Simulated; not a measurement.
# A two-dimensional sheet of GaSb of the honeycomb type: buckling against lattice constant

A grid of calculations on a two-dimensional sheet of GaSb of the honeycomb type (2 atoms in the cell), to see where the energy is lowest and how it rises around there.

Computed with an electronic-structure code (DFT PBE+D3(BJ), scalar-relativistic, plane waves, PAW, unless a step's input says otherwise).

27 further runs of the same task are left out: 27 set aside as unsound or not needed.

### Step 1. Starting point

Symmetry: P3m1, No. 156, trigonal system. The conventional cell has a = 4.429 Å, b = 4.429 Å, c = 28.000 Å, α = 90.00°, β = 90.00°, γ = 120.00°. Ga (site symmetry 3m) has 3 Sb at 2.61 Å as nearest neighbours. Sb (site symmetry 3m) is surrounded by 3 Ga at 2.61 Å.

Structure file:

```cif
data_structure
_symmetry_space_group_name_H-M 'P3m1'
_symmetry_Int_Tables_number 156
_cell_length_a 4.4293
_cell_length_b 4.4293
_cell_length_c 28.0000
_cell_angle_alpha 90.000
_cell_angle_beta 90.000
_cell_angle_gamma 120.000
_cell_volume 475.73
loop_
_atom_site_label
_atom_site_type_symbol
_atom_site_symmetry_multiplicity
_atom_site_Wyckoff_symbol
_atom_site_fract_x
_atom_site_fract_y
_atom_site_fract_z
_atom_site_occupancy
Ga1 Ga 1 b 0.33333 0.66667 0.50932 1
Sb1 Sb 1 c 0.66667 0.33333 0.49068 1
```

### Step 2. Probe: one point at the start

The input, input.yaml:

```yaml
crystal:
  lattice:
    - [4.4293168774, 0.0, 0.0]
    - [-2.2146584387, 3.8359009372, 0.0]
    - [0.0, 0.0, 28.0]
  atoms:
    - { symbol: Ga, position: [0.3333333333, 0.6666666667, 0.5093214286] }
    - { symbol: Sb, position: [0.6666666667, 0.3333333333, 0.4906785714] }
  periodic: [true, true, false]
basis:
  ecutwfc: 420
kpoints:
  mp_grid: { grid: [6, 6, 1] }
hamiltonian:
  xc: pbe
  dispersion: d3bj
scf:
  occupations: { method: gaussian, width: 0.1 }
output:
  forces: true
  stress: true
  eigenvalues: true
```

The run is started by

```
$ dft run input.yaml --threads 1 --pin off --max-ram 3072MiB --backend cpu --events-out ev --progress --plain --runs-dir out
```

Standard output, shortened:

```text
[...]
SCF converged after 7 iterations
Free energy (F): -10267.292357 eV
[...]
E sigma→0 (E₀):  -10267.291457 eV
Entropy (-TS):   -0.001801 eV (-0.900 meV/atom)
Fermi energy:    -4.822053 eV
[...]
--- Forces (eV/Å), atoms counted from 1 ---
  atom   1  Ga     0.00000000    -0.00000000     0.29314727
  atom   2  Sb    -0.00000000     0.00000000    -0.29316643
[...]
--- 2D stress c σ (N/m, compression-positive) ---
       -0.539484       0.000000       0.000000
        0.000000      -0.539484       0.000000
        0.000000       0.000000       0.000000
  P = ½ c Tr σ = -0.5395 N/m
--- Band table (eV; the first three rows and the last of 7) ---
  k-point 0: bands = ["-33.1455", "-33.1455", "-33.0680", "-33.0680", "-33.0635", "-19.7037", "-19.6439", "-19.6439", "-19.6018", "-19.6018", "-14.9351", "-7.2131", "-5.3171", "-5.3171", "-4.7416", "-1.6618", "-0.9911", "-0.9911"]
[...]
  ° read free of the cell's end (the report's vacuum.weakly_bound_levels)
```

It took 6.6 s on 1 thread of Arm Neoverse V1, shared host; peak memory 0.48 GiB.

The probe gives largest force 0.29 eV/Å, gap on this mesh 0.19 eV. The gap decides the next run's mesh: 9×9×1 points and a smearing of 0.01 eV.

### Step 3. The relaxation

input.yaml, as its differences from that of step 2:

```diff
@@ -12,3 +12,3 @@
 kpoints:
-  mp_grid: { grid: [6, 6, 1] }
+  mp_grid: { grid: [9, 9, 1] }
 hamiltonian:
@@ -17,3 +17,3 @@
 scf:
-  occupations: { method: gaussian, width: 0.1 }
+  occupations: { method: gaussian, width: 0.01 }
 output:
@@ -22 +22,6 @@
   eigenvalues: true
+relax:
+  adjacent_minimum: "off"
+  f_tol: 0.005
+  max_steps: 80
+  cell: { stress_2d_tol: 0.02 }
```

The run is started by

```
$ dft run input.yaml --threads 1 --pin off --max-ram 3072MiB --backend cpu --events-out ev --progress --plain --runs-dir out
```

Standard output:

```text
Warning: RAYON_NUM_THREADS=1 ignored (pool sized by the plan → 1); use --threads N
Engine: dft, aarch64-unknown-linux-gnu
Pseudopotentials: kind: paw
Pseudopotential: Ga, paw, valence charge 13, recommended cutoff 420 eV (normal), Ga.paw
Pseudopotential: Sb, paw, valence charge 15, recommended cutoff 420 eV (normal), Sb.paw
Functional definition: PBE
  parameter kappa = 0.804
  parameter beta = 0.06672455060314922
  exchange = pbe_x(kappa = kappa, mu = beta*pi^2/3)
  correlation = pbe_c(beta = beta)
Crystal: 2 atoms, lattice volume = 475.732 Å³
Basis set: ecut = 420 eV, 9375 PW (Γ), exchange–correlation on 60×60×384 points (8 copies of the dense FFT grid, shifted against one another)
Bands: 18, of which v1, the nominal top of the filled ones, is band 14 counted from 1 (13 counted from 0)
Symmetry: 6 space group operations
Space group: P3m1 (ITA 156), of the structure as read, at distance tolerance 7.8e-5 Å
k-points: 12 of 81 (time reversal used)
Non-local potential: Ga, projectors of the file, l = 0: 2, l = 1: 2, l = 2: 3, l = 3: 1
Non-local potential: Sb, projectors of the file, l = 0: 2, l = 1: 2, l = 2: 2, l = 3: 2
PAW form: soft (Blöchl's): semilocal exchange-correlation on the pseudo side does not see the compensation charge
PAW one-centre angular grid: Ga, 590 points (default); XC on 64 Gauss nodes
PAW one-centre angular grid: Sb, 590 points (default); XC on 64 Gauss nodes
Initial density: superposition of atomic densities (neutral atoms: chi_scale 0, normalization atom), corrected by the library's trained network
Initial wavefunctions: pseudopotential atomic-orbital guess
Functional: x = pbe(κ = 0.804, μ = 0.2195149727645171), c = pbe(β = 0.06672455060314922)
SCF iter   1: F=—  HF=-10267.311076 eV  |F-HF|=—  |Δ(HF+E_count)|=         —  Δρ=9.81e-4  dr2=1.42e-2  ethr=1.77e-3  ⟨swp⟩=11.5  Hψ=1530  notcnv=0
preconditioner: auto → Resta (q_TF=auto, 1.702 Å⁻¹)  ε∞=1.3  [insulator: Δε(μ)=0.205 eV  Ē_g=13.770 eV  σ=0.010 eV  W_gap=1.00  n_scr=44 (ndim 8)  ℏωp=7.2 eV  f_vac=0.819  D(μ)=0.00/eV (n_scr^D=0)  ε∞_Penn≈1.3  vacuum switching on, ρ_ref=1.4e-2 e/Å³]
SCF iter   2: F=—  HF=-10267.309060 eV  |F-HF|=—  |Δ(HF+E_count)|=   2.02e-3  Δρ=6.34e-4  dr2=9.07e-3  ethr=5.06e-5  ⟨swp⟩=5.5  Hψ=718  notcnv=0
SCF iter   3: F=—  HF=-10267.307895 eV  |F-HF|=—  |Δ(HF+E_count)|=   1.17e-3  Δρ=3.04e-4  dr2=9.55e-4  ethr=3.24e-5  ⟨swp⟩=4.1  Hψ=381  notcnv=0
SCF iter   4: F=—  HF=-10267.308548 eV  |F-HF|=—  |Δ(HF+E_count)|=   6.53e-4  Δρ=1.14e-4  dr2=8.11e-5  ethr=3.41e-6  ⟨swp⟩=5.8  Hψ=524  notcnv=0
SCF iter   5: F=—  HF=-10267.308730 eV  |F-HF|=—  |Δ(HF+E_count)|=   1.83e-4  Δρ=3.77e-5  dr2=7.40e-6  ethr=2.90e-7  ⟨swp⟩=5.3  Hψ=557  notcnv=0
SCF iter   6: F=—  HF=-10267.308758 eV  |F-HF|=—  |Δ(HF+E_count)|=   2.77e-5  Δρ=1.39e-5  dr2=9.90e-7  ethr=2.64e-8  ⟨swp⟩=3.8  Hψ=493  notcnv=0
iter 7 did not close the SCF: its close was put off until two iterations running show no level that it waits for move by more than its bar (scf_convergence_deferred on its scf_iter line)
SCF iter   7: F=-10267.308758 eV  HF=-10267.308758 eV  |F-HF|=2.55e-7  |Δ(HF+E_count)|=   8.47e-8  Δρ=3.84e-6  dr2=6.40e-8  ethr=3.57e-10  ⟨swp⟩=8.8  Hψ=1466  notcnv=0
iter 8 did not close the SCF: its close was put off until two iterations running show no level that it waits for move by more than its bar (scf_convergence_deferred on its scf_iter line)
SCF iter   8: F=-10267.308758 eV  HF=-10267.308758 eV  |F-HF|=6.10e-8  |Δ(HF+E_count)|=   2.40e-7  Δρ=8.35e-7  dr2=4.24e-9  ethr=2.29e-10  ⟨swp⟩=6.6  Hψ=999  notcnv=0
SCF iter   9: F=-10267.308758 eV  HF=-10267.308758 eV  |F-HF|=9.64e-9  |Δ(HF+E_count)|=   5.39e-8  Δρ=2.56e-7  dr2=2.07e-10  ethr=1.52e-11  ⟨swp⟩=4.4  Hψ=894  notcnv=0
SCF 1 converged in 9 iterations: F = -10267.308758 eV  dr2 = 2.07e-10
relax step   1: F+E_penalty+E_count = -10267.30875806 eV  Δ(F+E_penalty+E_count) = +0.000e0 eV  max|allowed force component| = 2.987e-1 eV/Å  Δτ_max = 0.0000 Å  P = -0.587 N/m  Ω = 475.732 Å³  fix = [c, alpha, beta]  reactions: c -0.000 N/m  (9 SCF iters, dr2 threshold 1.00e-7 eV, accepted)
Crystal: 2 atoms, lattice volume = 463.527 Å³
Basis set: ecut = 420 eV, 9135 PW (Γ), exchange–correlation on 60×60×384 points (8 copies of the dense FFT grid, shifted against one another)
Initial density: handed on by an earlier stage of this run
Initial wavefunctions: those handed on with the density
iter 1 solved again at ethr=9.02e-5 eV; its pass at ethr=3.10e-3 eV (dr2=2.52e-2 eV) is discarded
SCF iter   1: F=—  HF=-10267.349249 eV  |F-HF|=—  |Δ(HF+E_count)|=         —  Δρ=2.32e-3  dr2=2.57e-2  ethr=9.02e-5  ⟨swp⟩=2.8  Hψ=1752  notcnv=0
preconditioner: auto → Resta (q_TF=auto, 1.709 Å⁻¹)  ε∞=1.3  [insulator: Δε(μ)=0.943 eV  Ē_g=13.742 eV  σ=0.010 eV  W_gap=1.00  n_scr=32 (ndim 8)  ℏωp=7.3 eV  f_vac=0.811  D(μ)=0.00/eV (n_scr^D=0)  ε∞_Penn≈1.3  vacuum switching on, ρ_ref=1.4e-2 e/Å³]
SCF iter   2: F=—  HF=-10267.341086 eV  |F-HF|=—  |Δ(HF+E_count)|=   8.16e-3  Δρ=1.08e-3  dr2=3.43e-3  ethr=9.02e-5  ⟨swp⟩=3.2  Hψ=339  notcnv=0
SCF iter   3: F=—  HF=-10267.340452 eV  |F-HF|=—  |Δ(HF+E_count)|=   6.34e-4  Δρ=3.52e-4  dr2=9.76e-4  ethr=1.22e-5  ⟨swp⟩=4.8  Hψ=518  notcnv=0
SCF iter   4: F=—  HF=-10267.340161 eV  |F-HF|=—  |Δ(HF+E_count)|=   2.92e-4  Δρ=1.39e-4  dr2=3.12e-4  ethr=3.49e-6  ⟨swp⟩=3.0  Hψ=433  notcnv=0
SCF iter   5: F=—  HF=-10267.340127 eV  |F-HF|=—  |Δ(HF+E_count)|=   3.40e-5  Δρ=5.54e-5  dr2=1.78e-5  ethr=1.12e-6  ⟨swp⟩=2.8  Hψ=314  notcnv=0
SCF iter   6: F=—  HF=-10267.340183 eV  |F-HF|=—  |Δ(HF+E_count)|=   5.60e-5  Δρ=2.08e-5  dr2=1.62e-6  ethr=6.37e-8  ⟨swp⟩=2.8  Hψ=346  notcnv=0
SCF iter   7: F=-10267.340184 eV  HF=-10267.340184 eV  |F-HF|=2.43e-8  |Δ(HF+E_count)|=   1.10e-6  Δρ=3.00e-6  dr2=3.32e-8  ethr=7.14e-10  ⟨swp⟩=7.8  Hψ=1372  notcnv=0
SCF 2 converged in 7 iterations: F = -10267.340184 eV  dr2 = 3.32e-8
relax step   2: F+E_penalty+E_count = -10267.34018384 eV  Δ(F+E_penalty+E_count) = -3.143e-2 eV  max|allowed force component| = 2.238e-1 eV/Å  Δτ_max = 0.1247 Å  P = -0.474 N/m  Ω = 463.527 Å³  energy of the carried Pulay correction = +3.041e-4 eV  fix = [c, alpha, beta]  reactions: c -0.000 N/m  (7 SCF iters, dr2 threshold 2.00e-7 eV, accepted)
Crystal: 2 atoms, lattice volume = 462.660 Å³
Basis set: ecut = 420 eV, 9123 PW (Γ), exchange–correlation on 60×60×384 points (8 copies of the dense FFT grid, shifted against one another)
iter 1 solved again at ethr=8.37e-6 eV; its pass at ethr=3.10e-3 eV (dr2=2.34e-3 eV) is discarded
SCF iter   1: F=—  HF=-10267.349658 eV  |F-HF|=—  |Δ(HF+E_count)|=         —  Δρ=7.74e-4  dr2=2.14e-3  ethr=8.37e-6  ⟨swp⟩=3.9  Hψ=1554  notcnv=0
preconditioner: auto → Resta (q_TF=auto, 1.710 Å⁻¹)  ε∞=1.3  [insulator: Δε(μ)=0.875 eV  Ē_g=13.698 eV  σ=0.010 eV  W_gap=1.00  n_scr=32 (ndim 8)  ℏωp=7.3 eV  f_vac=0.816  D(μ)=0.00/eV (n_scr^D=0)  ε∞_Penn≈1.3  vacuum switching on, ρ_ref=1.4e-2 e/Å³]
SCF iter   2: F=—  HF=-10267.349106 eV  |F-HF|=—  |Δ(HF+E_count)|=   5.53e-4  Δρ=3.72e-4  dr2=4.16e-4  ethr=7.63e-6  ⟨swp⟩=3.1  Hψ=328  notcnv=0
SCF iter   3: F=—  HF=-10267.349135 eV  |F-HF|=—  |Δ(HF+E_count)|=   2.97e-5  Δρ=1.46e-4  dr2=5.74e-4  ethr=1.49e-6  ⟨swp⟩=3.6  Hψ=482  notcnv=0
SCF iter   4: F=—  HF=-10267.349028 eV  |F-HF|=—  |Δ(HF+E_count)|=   1.07e-4  Δρ=4.54e-5  dr2=2.22e-5  ethr=1.49e-6  ⟨swp⟩=3.6  Hψ=418  notcnv=0
SCF iter   5: F=—  HF=-10267.349080 eV  |F-HF|=—  |Δ(HF+E_count)|=   5.20e-5  Δρ=1.44e-5  dr2=8.11e-7  ethr=7.94e-8  ⟨swp⟩=3.2  Hψ=362  notcnv=0
SCF iter   6: F=-10267.349081 eV  HF=-10267.349081 eV  |F-HF|=4.71e-8  |Δ(HF+E_count)|=   5.85e-7  Δρ=4.61e-6  dr2=5.43e-8  ethr=7.14e-10  ⟨swp⟩=10.0  Hψ=1229  notcnv=0
SCF 3 converged in 6 iterations: F = -10267.349081 eV  dr2 = 5.43e-8
relax step   3: F+E_penalty+E_count = -10267.34908103 eV  Δ(F+E_penalty+E_count) = -8.897e-3 eV  max|allowed force component| = 1.879e-2 eV/Å  Δτ_max = 0.0414 Å  P = -0.204 N/m  Ω = 462.660 Å³  energy of the carried Pulay correction = +3.260e-4 eV  fix = [c, alpha, beta]  reactions: c -0.000 N/m  (6 SCF iters, dr2 threshold 2.00e-7 eV, accepted)
Crystal: 2 atoms, lattice volume = 459.958 Å³
Basis set: ecut = 420 eV, 9075 PW (Γ), exchange–correlation on 60×60×384 points (8 copies of the dense FFT grid, shifted against one another)
iter 1 solved again at ethr=6.04e-7 eV; its pass at ethr=3.10e-3 eV (dr2=1.69e-4 eV) is discarded
SCF iter   1: F=—  HF=-10267.350129 eV  |F-HF|=—  |Δ(HF+E_count)|=         —  Δρ=1.44e-4  dr2=1.65e-4  ethr=6.04e-7  ⟨swp⟩=4.0  Hψ=1672  notcnv=0
preconditioner: auto → Resta (q_TF=auto, 1.711 Å⁻¹)  ε∞=1.3  [insulator: Δε(μ)=0.923 eV  Ē_g=13.739 eV  σ=0.010 eV  W_gap=1.00  n_scr=32 (ndim 8)  ℏωp=7.3 eV  f_vac=0.815  D(μ)=0.00/eV (n_scr^D=0)  ε∞_Penn≈1.3  vacuum switching on, ρ_ref=1.4e-2 e/Å³]
SCF iter   2: F=—  HF=-10267.350070 eV  |F-HF|=—  |Δ(HF+E_count)|=   5.94e-5  Δρ=6.43e-5  dr2=2.11e-5  ethr=5.91e-7  ⟨swp⟩=2.6  Hψ=338  notcnv=0
SCF iter   3: F=—  HF=-10267.350116 eV  |F-HF|=—  |Δ(HF+E_count)|=   4.69e-5  Δρ=2.76e-5  dr2=2.06e-5  ethr=7.53e-8  ⟨swp⟩=2.8  Hψ=396  notcnv=0
SCF iter   4: F=—  HF=-10267.350113 eV  |F-HF|=—  |Δ(HF+E_count)|=   3.39e-6  Δρ=1.27e-5  dr2=6.25e-7  ethr=7.37e-8  ⟨swp⟩=2.2  Hψ=246  notcnv=0
SCF iter   5: F=-10267.350113 eV  HF=-10267.350113 eV  |F-HF|=5.84e-9  |Δ(HF+E_count)|=   3.67e-8  Δρ=2.57e-6  dr2=2.66e-8  ethr=3.34e-10  ⟨swp⟩=7.8  Hψ=1361  notcnv=0
SCF 4 converged in 5 iterations: F = -10267.350113 eV  dr2 = 2.66e-8
relax step   4: F+E_penalty+E_count = -10267.35011312 eV  Δ(F+E_penalty+E_count) = -1.032e-3 eV  max|allowed force component| = 4.632e-3 eV/Å  Δτ_max = 0.0058 Å  P = -0.071 N/m  Ω = 459.958 Å³  energy of the carried Pulay correction = +3.945e-4 eV  fix = [c, alpha, beta]  reactions: c -0.000 N/m  (5 SCF iters, dr2 threshold 9.35e-8 eV, accepted)
Crystal: 2 atoms, lattice volume = 458.571 Å³
Basis set: ecut = 420 eV, 9027 PW (Γ), exchange–correlation on 60×60×384 points (8 copies of the dense FFT grid, shifted against one another)
iter 1 solved again at ethr=1.52e-7 eV; its pass at ethr=3.10e-3 eV (dr2=4.24e-5 eV) is discarded
SCF iter   1: F=—  HF=-10267.350231 eV  |F-HF|=—  |Δ(HF+E_count)|=         —  Δρ=6.71e-5  dr2=3.91e-5  ethr=1.52e-7  ⟨swp⟩=4.1  Hψ=1649  notcnv=0
preconditioner: auto → Resta (q_TF=auto, 1.712 Å⁻¹)  ε∞=1.3  [insulator: Δε(μ)=0.943 eV  Ē_g=13.738 eV  σ=0.010 eV  W_gap=1.00  n_scr=32 (ndim 8)  ℏωp=7.4 eV  f_vac=0.815  D(μ)=0.00/eV (n_scr^D=0)  ε∞_Penn≈1.3  vacuum switching on, ρ_ref=1.4e-2 e/Å³]
SCF iter   2: F=—  HF=-10267.350222 eV  |F-HF|=—  |Δ(HF+E_count)|=   9.53e-6  Δρ=2.96e-5  dr2=5.11e-6  ethr=1.40e-7  ⟨swp⟩=2.3  Hψ=318  notcnv=0
SCF iter   3: F=—  HF=-10267.350270 eV  |F-HF|=—  |Δ(HF+E_count)|=   4.83e-5  Δρ=1.49e-5  dr2=6.08e-6  ethr=1.83e-8  ⟨swp⟩=2.2  Hψ=379  notcnv=0
SCF iter   4: F=—  HF=-10267.350269 eV  |F-HF|=—  |Δ(HF+E_count)|=   9.84e-7  Δρ=6.75e-6  dr2=1.77e-7  ethr=1.83e-8  ⟨swp⟩=2.2  Hψ=252  notcnv=0
SCF iter   5: F=-10267.350269 eV  HF=-10267.350269 eV  |F-HF|=5.24e-9  |Δ(HF+E_count)|=   1.11e-8  Δρ=1.31e-6  dr2=9.55e-9  ethr=4.09e-11  ⟨swp⟩=7.2  Hψ=1397  notcnv=0
SCF 5 converged in 5 iterations: F = -10267.350269 eV  dr2 = 9.55e-9
relax step   5: F+E_penalty+E_count = -10267.35026925 eV  Δ(F+E_penalty+E_count) = -1.561e-4 eV  max|allowed force component| = 5.059e-7 eV/Å  Δτ_max = 0.0025 Å  P = +0.001 N/m  Ω = 458.571 Å³  energy of the carried Pulay correction = +4.298e-4 eV  fix = [c, alpha, beta]  reactions: c +0.000 N/m  (5 SCF iters, dr2 threshold 1.15e-8 eV, accepted)
Initial wavefunctions: pseudopotential atomic-orbital guess (no wavefunctions were taken with the density)
iter 1 solved again at ethr=6.79e-7 eV; its pass at ethr=3.10e-3 eV (dr2=1.90e-4 eV) is discarded
SCF iter   1: F=—  HF=-10267.349752 eV  |F-HF|=—  |Δ(HF+E_count)|=         —  Δρ=1.46e-5  dr2=2.53e-7  ethr=6.79e-7  ⟨swp⟩=5.0  Hψ=2360  notcnv=0
eigensolver tolerance schedule: the retry pair's looser diagonalisation over-reported the residual by 750.66 of it (diagonalisation noise at 0.20 of the residual, at the tolerance the schedule requests for it); recorded, not acted on — ethr = c·dr2/N_el stays at c = 1.0e-1
preconditioner: auto → Resta (q_TF=auto, 1.712 Å⁻¹)  ε∞=1.3  [insulator: Δε(μ)=0.942 eV  Ē_g=13.735 eV  σ=0.010 eV  W_gap=1.00  n_scr=32 (ndim 8)  ℏωp=7.4 eV  f_vac=0.815  D(μ)=0.00/eV (n_scr^D=0)  ε∞_Penn≈1.3  vacuum switching on, ρ_ref=1.4e-2 e/Å³]
SCF iter   2: F=—  HF=-10267.349806 eV  |F-HF|=—  |Δ(HF+E_count)|=   5.40e-5  Δρ=1.06e-5  dr2=2.00e-7  ethr=9.03e-10  ⟨swp⟩=4.2  Hψ=604  notcnv=0
SCF iter   3: F=—  HF=-10267.349806 eV  |F-HF|=—  |Δ(HF+E_count)|=   9.84e-8  Δρ=2.16e-6  dr2=3.30e-8  ethr=7.16e-10  ⟨swp⟩=2.0  Hψ=323  notcnv=0
SCF iter   4: F=—  HF=-10267.349806 eV  |F-HF|=—  |Δ(HF+E_count)|=   1.91e-8  Δρ=7.46e-7  dr2=1.60e-8  ethr=1.18e-10  ⟨swp⟩=3.0  Hψ=375  notcnv=0
SCF iter   5: F=—  HF=-10267.349806 eV  |F-HF|=—  |Δ(HF+E_count)|=   2.44e-9  Δρ=3.75e-7  dr2=6.82e-10  ethr=5.70e-11  ⟨swp⟩=2.1  Hψ=281  notcnv=0
SCF iter   6: F=—  HF=-10267.349806 eV  |F-HF|=—  |Δ(HF+E_count)|=  5.82e-11  Δρ=1.12e-7  dr2=2.85e-11  ethr=2.44e-12  ⟨swp⟩=3.2  Hψ=357  notcnv=0
SCF iter   7: F=—  HF=-10267.349806 eV  |F-HF|=—  |Δ(HF+E_count)|=  9.09e-11  Δρ=3.30e-8  dr2=3.26e-12  ethr=1.00e-12  ⟨swp⟩=8.4  Hψ=1404  notcnv=0
SCF iter   8: F=-10267.349806 eV  HF=-10267.349806 eV  |F-HF|=1.82e-12  |Δ(HF+E_count)|=  2.18e-11  Δρ=7.43e-9  dr2=1.33e-13  ethr=1.00e-12  ⟨swp⟩=6.1  Hψ=877  notcnv=0
SCF 6 converged in 8 iterations: F = -10267.349806 eV  dr2 = 1.33e-13
relax step   6: F+E_penalty+E_count = -10267.34980579 eV  Δ(F+E_penalty+E_count) = +4.635e-4 eV  max|allowed force component| = 5.369e-5 eV/Å  Δτ_max = 0.0000 Å  P = +0.002 N/m  Ω = 458.571 Å³  fix = [c, alpha, beta]  reactions: c +0.000 N/m  stress off target by 1.97e-3 N/m on what of the cell is left free  SCF on the basis re-selected at this cell (its energy is not comparable with the rows above)  (8 SCF iters)
basis re-selected at this cell: Δ(F+E_penalty+E_count) = +4.635e-4 eV, ΔP = +0.001 N/m vs the last step (what re-selecting the basis moved, of the pressure what is left beyond the Pulay correction that the steps carried, after the strain that the cell walked since its last selection, with what the two solves' SCF thresholds leave and, on support functions, any second-order correction that the steps lacked; it is no measure of the basis error at this ecutwfc). This SCF's stress stands 1.97e-3 N/m from its target on what of the cell is left free (relax.cell.stress_2d_tol is 2.00e-2 N/m) and its largest allowed force component is 5.37e-5 eV/Å (relax.f_tol is 5.00e-3 eV/Å): within both
SCF converged after 8 iterations
Free energy (F): -10267.349806 eV
Harris-Foulkes:  -10267.349806 eV  (|F-HF|=1.82e-12)
Internal energy: -10267.349806 eV  (E = F + TS)
E sigma→0 (E₀):  -10267.349806 eV
Fermi energy:    -4.416714 eV
--- Per-component energies (eV) ---
  E_band       = -593.699346
  E_kinetic    = 321.040571
  E_local      = -31016.520377  (includes V_loc(G=0)·N_el)
  E_nonlocal   = 785.722528
  E_hartree    = 15185.925936
  E_xc         = -206.266819
  E_vxc        = -152.295571  (∫ρ·V_xc dr)
  E_paw        = -6562.816951  (= ΣΔE_a)
  E_vpaw       = -903.498252  (= ΣTr[D̂ρ^β])
  E_aug_tail   = -0.000117  (compensation charges beyond the density's cutoff)
  E_ewald      = 11225.847758
  E_disp       = -0.282335  (pairwise vdW)
  E_smearing   = -0.000000  (= −TS)
  E_closure    = -0.000000  (closes the sum)
  Σ components = -10267.349806   (vs F -10267.349806, Δ=0.00e0)
--- Forces (eV/Å), atoms counted from 1 ---
  atom   1  Ga    -0.00000000    -0.00000000     0.00005367
  atom   2  Sb    -0.00000000     0.00000000    -0.00005372
  max |Σ_I F_I| component: 5.68e-8 eV/Å
--- 2D stress c σ (N/m, compression-positive) ---
        0.001965      -0.000000       0.000000
       -0.000000       0.001965       0.000000
        0.000000       0.000000       0.000000
  P = ½ c Tr σ = 0.0020 N/m
--- Band table (eV; the first three rows and the last of 12) ---
  k-point 0: bands = ["-32.9310", "-32.9310", "-32.8889", "-32.8862", "-32.8862", "-19.4441", "-19.3884", "-19.3884", "-19.3253", "-19.3253", "-14.8217", "-7.4184", "-4.8879", "-4.8879", "-3.9456", "-1.9537", "-0.6616", "-0.6616"]
  k-point 1: bands = ["-32.9311", "-32.9305", "-32.8886", "-32.8864", "-32.8862", "-19.4420", "-19.3903", "-19.3885", "-19.3264", "-19.3232", "-14.7115", "-7.5464", "-5.8856", "-5.1117", "-2.9568", "-1.8852 (-1.8852°)", "-0.7579", "-0.2368"]
  k-point 2: bands = ["-32.9313", "-32.9292", "-32.8878", "-32.8867", "-32.8862", "-19.4365", "-19.3951", "-19.3888", "-19.3293", "-19.3177", "-14.3919", "-8.3940", "-6.2851", "-5.5656", "-2.6903", "-1.8639", "-0.2557", "0.2392"]
  k-point 11: bands = ["-32.9295", "-32.9286", "-32.8871", "-32.8868", "-32.8859", "-19.4155", "-19.4112", "-19.3919", "-19.3358", "-19.3059", "-13.0656", "-10.7673", "-7.6943", "-4.9316", "-3.6247", "-0.1767", "1.0102", "1.5127"]
  ° read free of the cell's end (the report's vacuum.weakly_bound_levels)
--- Relaxed structure (5 steps of the walk, 5 accepted, 1 SCFs on fresh bases) ---
  F+E_penalty+E_count = -10267.34980579 eV   max|allowed force component| = 5.369e-5 eV/Å   (the final SCF, on the basis selected at the relaxed cell)
  cell:  # Å, volume = 458.5712 Å³
    - [4.3486963092440405, 2.914015878848831e-34, -1.8591041990693432e-80]
    - [-2.1743481546220202, 3.766081477148968, -2.0369624954587438e-80]
    - [-1.1752357985452192e-79, -2.165395040676372e-79, 28.0]
  atoms:
    - { symbol: Ga, position: [0.33333333333333326, 0.6666666666666666, 0.5125915077474521] }
    - { symbol: Sb, position: [0.6666666666666666, 0.3333333333333333, 0.48740849225254773] }
```

Run time: 86 s. Hardware: 1 thread of Arm Neoverse V1, shared host; peak memory 0.55 GiB.

The steps of the relaxation:

```csv
step,energy from step 1 (eV/cell),largest force component (eV/Å),pressure (GPa),volume (Å³)
1,0.0000,0.2987,n/a,475.73
2,-0.0314,0.2238,n/a,463.53
3,-0.0403,0.0188,n/a,462.66
4,-0.0414,0.0046,n/a,459.96
5,-0.0415,0.0000,n/a,458.57
6,-0.0410,0.0001,n/a,458.57
```

Step 1 is the start. Step 6 repeats the geometry before it on a plane-wave basis chosen anew for that cell, so its energy need not be comparable with the rows above.

|  | before | after | change |
| --- | --- | --- | --- |
| a (Å) | 4.429 | 4.349 | -1.8 % |
| b (Å) | 4.429 | 4.349 | -1.8 % |
| shortest distance (Å) | 2.610 | 2.608 | -0.1 % |
| space group (0.01 Å) | P3m1 | P3m1 | same |

The run keeps the 6 symmetry operations of the start, so it could not have lowered the symmetry.

### Step 4. The grid

Atoms count from 1 in the order of the input.

The lattice constant and the buckling of a sheet are varied, nothing relaxed.

The axes are (1) lattice constant a of the sheet (both vectors scaled alike): 8 values from 4.023 to 4.610 Å; (2) buckling: height of Ga1 above Sb2: 8 values from 0.000 to 1.058 Å.

Nothing else is relaxed. Points are written as (first, second).

Of the runs on the grid, 8 are shown in the steps below; the others differ only in the two coordinates.

(Part 1 of 2 ends here.)
